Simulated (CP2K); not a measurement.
# [BF4]− (SMILES F[B-](F)(F)F) at PM6

What is the energy change on altering one bond length of [BF4]− at PM6? 

The calculation is run with CP2K 2026.2.

5 further runs of the same task are left out: 5 set aside as unsound or not needed.

### Step 1. The structure to begin with

The species is [BF4]− (5 atoms), meant as a singlet with charge -1. SMILES: `F[B-](F)(F)F`. The shape is that of a GFN2-xTB optimisation.

Bond lengths: B1–F2 1.390 Å, B1–F3 1.390 Å, B1–F4 1.390 Å, B1–F5 1.390 Å. Angles: F2–B1–F3 109.5°, F2–B1–F4 109.4°, F2–B1–F5 109.5°, F3–B1–F4 109.4°, F3–B1–F5 109.5°, F4–B1–F5 109.5°.

### Step 2. Energy and forces at PM6

Contents of gas.inp:

```
&GLOBAL
    PROJECT gas
    RUN_TYPE ENERGY_FORCE
    PRINT_LEVEL MEDIUM
&END GLOBAL
&FORCE_EVAL
    METHOD Quickstep
    &DFT
        CHARGE -1
        MULTIPLICITY 1
        &QS
            METHOD PM6
            EPS_DEFAULT 1.0E-10
            &SE
                &COULOMB
                    CUTOFF [angstrom] 50
                    RC_RANGE [angstrom] 0
                &END COULOMB
                &EXCHANGE
                    CUTOFF [angstrom] 50
                    RC_RANGE [angstrom] 0
                &END EXCHANGE
            &END SE
        &END QS
        &POISSON
            PERIODIC NONE
            POISSON_SOLVER ANALYTIC
        &END POISSON
        &SCF
            SCF_GUESS ATOMIC
            EPS_SCF 1.0E-07
            MAX_SCF 100
            ADDED_MOS 8
            &DIAGONALIZATION
                ALGORITHM STANDARD
            &END DIAGONALIZATION
            &MIXING
                METHOD DIRECT_P_MIXING
                ALPHA 0.4
            &END MIXING
        &END SCF
        &PRINT
            &MOMENTS
                PERIODIC F
                REFERENCE COM
                MAX_MOMENT 1
            &END MOMENTS
            &MO ON
                ENERGIES T
                OCCUPATION_NUMBERS T
                NDIGITS 6
                &EACH
                    QS_SCF 0
                &END EACH
                ADD_LAST NUMERIC
            &END MO
            &HIRSHFELD OFF
            &END HIRSHFELD
        &END PRINT
    &END DFT
    &SUBSYS
        &CELL
            ABC [angstrom] 10 10.3 9.9
            PERIODIC NONE
        &END CELL
        &COORD
            B      0.000220    -0.000290    -0.000010
            F      0.010510    -0.018630     1.389730
            F      1.306820     0.011170    -0.473790
            F     -0.662480     1.138520    -0.442770
            F     -0.655070    -1.130770    -0.473170
        &END COORD
        &TOPOLOGY
            &CENTER_COORDINATES
            &END CENTER_COORDINATES
        &END TOPOLOGY
    &END SUBSYS
    &PRINT
        &FORCES ON
        &END FORCES
    &END PRINT
&END FORCE_EVAL
```

Command:

```bash
$ OMP_NUM_THREADS=1 cp2k.psmp gas.inp > gas.out
```

The program printed:

```text
CP2K| version string:                                       CP2K version 2026.2
[...]
 GLOBAL| Method name                                                        CP2K
[...]
 GLOBAL| Run type                                                   ENERGY_FORCE
[...]
 *** WARNING in qs_environment.F:2210 :: More added MOs requested than     ***
 *** available. The full set of unoccupied MOs will be used. Use           ***
 *** 'ADDED_MOS -1' to always use all available MOs and to get rid of this ***
[...]
                             - Atoms:                                          5
[...]
                             - Spherical basis functions:                     20
[...]
 Number of electrons:                                                         32
[...]
     1 P_Mix/Diag. 0.40E+00    0.0     0.53217600       -68.3001187783 -6.83E+01
[...]
    15 DIIS/Diag.  0.18E-07    0.0     0.00000003       -71.6464748063 -5.68E-14
  *** SCF run converged in    15 steps ***
  Core-core repulsion energy [eV]:                           2282.82660560045133
  Core Hamiltonian energy [eV]:                             -3347.90348096909838
  Two-electron integral energy [eV]:                        -1769.04570510680924
  Electronic energy [eV]:                                   -4232.42633352250323
  Total energy [eV]:                                        -1949.59972792205167
  Atomic reference energy [eV]:                              1931.32811993578184
  Heat of formation [kcal/mol]:                              -421.35332331682872
[...]
 SE_DIPOLE| Moment [Debye]         -0.00159793       0.00282128       0.00015311
 SE_DIPOLE| Derivative [a.u.]       0.00000000       0.00000000       0.00000000
 ENERGY| Total FORCE_EVAL ( QS ) energy [hartree]            -71.646474806253423
 FORCES| Atomic forces [hartree/bohr]
 FORCES|   Atom     x               y               z               |f|
 FORCES|      1 -4.68320669E-05  1.97183013E-04  1.97004002E-05   2.03623399E-04
 FORCES|      2 -8.48197973E-05  2.16452233E-04 -1.77518887E-02   1.77534109E-02
 FORCES|      3 -1.66977857E-02 -1.86512154E-04  6.08193234E-03   1.77719086E-02
 FORCES|      4  8.47422135E-03 -1.45695246E-02  5.65324082E-03   1.77775872E-02
 FORCES|      5  8.35521619E-03  1.43424015E-02  5.99701516E-03   1.76487481E-02
 FORCES| Sum     1.38777878E-15  1.11022302E-15  1.66533454E-16
 FORCES| Total atomic force                                       1.78500938E-15
[...]
```

Wall time 0.42 s (1 thread of Arm Neoverse N1, shared host); peak memory 0.13 GiB.

### Step 3. The distorted shape

Contents of run.inp:

```
&GLOBAL
  PROJECT_NAME run
  RUN_TYPE ENERGY_FORCE
  PRINT_LEVEL MEDIUM
&END GLOBAL
&FORCE_EVAL
  METHOD QUICKSTEP
  &DFT
    CHARGE -1
    &QS
      METHOD PM6
      EPS_DEFAULT 1.0E-10
      &SE
        &COULOMB
          CUTOFF [angstrom] 50
          RC_RANGE [angstrom] 0
        &END COULOMB
        &EXCHANGE
          CUTOFF [angstrom] 50
          RC_RANGE [angstrom] 0
        &END EXCHANGE
      &END SE
    &END QS
    &POISSON
      PERIODIC NONE
      POISSON_SOLVER ANALYTIC
    &END POISSON
    &SCF
      SCF_GUESS ATOMIC
      EPS_SCF 1.0E-07
      MAX_SCF 100
      ADDED_MOS 8
      &DIAGONALIZATION
        ALGORITHM STANDARD
      &END DIAGONALIZATION
      &MIXING
        METHOD DIRECT_P_MIXING
        ALPHA 0.4
      &END MIXING
    &END SCF
    &PRINT
      &MOMENTS
        PERIODIC F
        REFERENCE COM
        MAX_MOMENT 1
      &END MOMENTS
      &MO ON
        ENERGIES T
        OCCUPATION_NUMBERS T
        NDIGITS 6
        &EACH
          QS_SCF 0
        &END EACH
        ADD_LAST NUMERIC
      &END MO
      &HIRSHFELD OFF
      &END HIRSHFELD
    &END PRINT
  &END DFT
  &SUBSYS
    &CELL
      ABC 10.2 10.7 10
      PERIODIC NONE
    &END CELL
    &COORD
      B      0.232166    -0.398875     0.154957
      F      0.242456    -0.417215     1.544697
      F      1.538766    -0.387415    -0.318823
      F     -0.662480     1.138520    -0.442770
      F     -0.423124    -1.529355    -0.318203
    &END COORD
    &TOPOLOGY
      &CENTER_COORDINATES
      &END CENTER_COORDINATES
    &END TOPOLOGY
  &END SUBSYS
  &PRINT
    &FORCES ON
    &END FORCES
  &END PRINT
&END FORCE_EVAL
```

Command:

```bash
$ OMP_NUM_THREADS=1 cp2k.psmp -i run.inp > run.out 2>&1
```

The program printed:

```text
CP2K| version string:                                       CP2K version 2026.2
[...]
 GLOBAL| Method name                                                        CP2K
[...]
 GLOBAL| Run type                                                   ENERGY_FORCE
[...]
 *** WARNING in qs_environment.F:2210 :: More added MOs requested than     ***
 *** available. The full set of unoccupied MOs will be used. Use           ***
 *** 'ADDED_MOS -1' to always use all available MOs and to get rid of this ***
[...]
                             - Atoms:                                          5
[...]
                             - Spherical basis functions:                     20
[...]
 Number of electrons:                                                         32
[...]
     1 P_Mix/Diag. 0.40E+00    0.0     0.59955367       -68.4464839264 -6.84E+01
[...]
    18 DIIS/Diag.  0.11E-06    0.0     0.00000005       -71.5757087481 -1.99E-13
  *** SCF run converged in    18 steps ***
  Core-core repulsion energy [eV]:                           2149.60208634405171
  Core Hamiltonian energy [eV]:                             -3356.02078246750898
  Two-electron integral energy [eV]:                        -1482.51077885437053
  Electronic energy [eV]:                                   -4097.27617189469493
  Total energy [eV]:                                        -1947.67408555064253
  Atomic reference energy [eV]:                              1931.32811993578184
  Heat of formation [kcal/mol]:                              -376.94695178550541
[...]
 SE_DIPOLE| Moment [Debye]         -1.23507707       2.12228966      -0.82399836
 SE_DIPOLE| Derivative [a.u.]       0.00000000       0.00000000       0.00000000
 ENERGY| Total FORCE_EVAL ( QS ) energy [hartree]            -71.575708748137458
 FORCES| Atomic forces [hartree/bohr]
 FORCES|   Atom     x               y               z               |f|
 FORCES|      1 -1.88946507E-02  3.25847710E-02 -1.25683435E-02   3.97081652E-02
 FORCES|      2 -2.90239992E-03  5.06310143E-03 -3.07129940E-02   3.12625482E-02
 FORCES|      3 -2.99014744E-02  4.42267806E-03  8.04904543E-03   3.12801117E-02
 FORCES|      4  4.08293405E-02 -7.01666374E-02  2.72731858E-02   8.56400532E-02
 FORCES|      5  1.08691846E-02  2.80960868E-02  7.95910625E-03   3.11588935E-02
 FORCES| Sum     1.11022302E-16 -8.88178420E-16  8.04911693E-16
 FORCES| Total atomic force                                       1.20377311E-15
[...]
```

Run time: 0.42 s. Hardware: 1 thread of Arm Neoverse N1, shared host; peak memory 0.13 GiB.

### Step 4. What came out

At PM6:

| quantity | value |
| --- | --- |
| first shape: total energy | -71.64647 Eh |
| first shape: HOMO energy | -8.21 eV |
| first shape: LUMO energy | 7.59 eV |
| first shape: HOMO–LUMO gap | 15.80 eV |
| first shape: heat of formation at this unrelaxed shape | -421.4 kcal/mol |
| first shape: largest force on an atom | 0.914 eV/Å |
| distorted shape: total energy | -71.57571 Eh |
| distorted shape: HOMO energy | -6.71 eV |
| distorted shape: LUMO energy | 5.85 eV |
| distorted shape: HOMO–LUMO gap | 12.56 eV |
| distorted shape: heat of formation at this unrelaxed shape | -376.9 kcal/mol |
| distorted shape: largest force on an atom | 4.404 eV/Å |
| energy change with the B1–F4 bond stretched from 1.390 to 1.877 Å | 1.926 eV |

**Reading.** With the B1–F4 bond stretched from 1.390 to 1.877 Å the energy rises by 1.93 eV (44 kcal/mol). The first shape isn't relaxed at this level, so the change isn't measured from a minimum. The largest force (first shape) is 0.91 eV/Å: the shape isn't a stationary point for this species at this level.
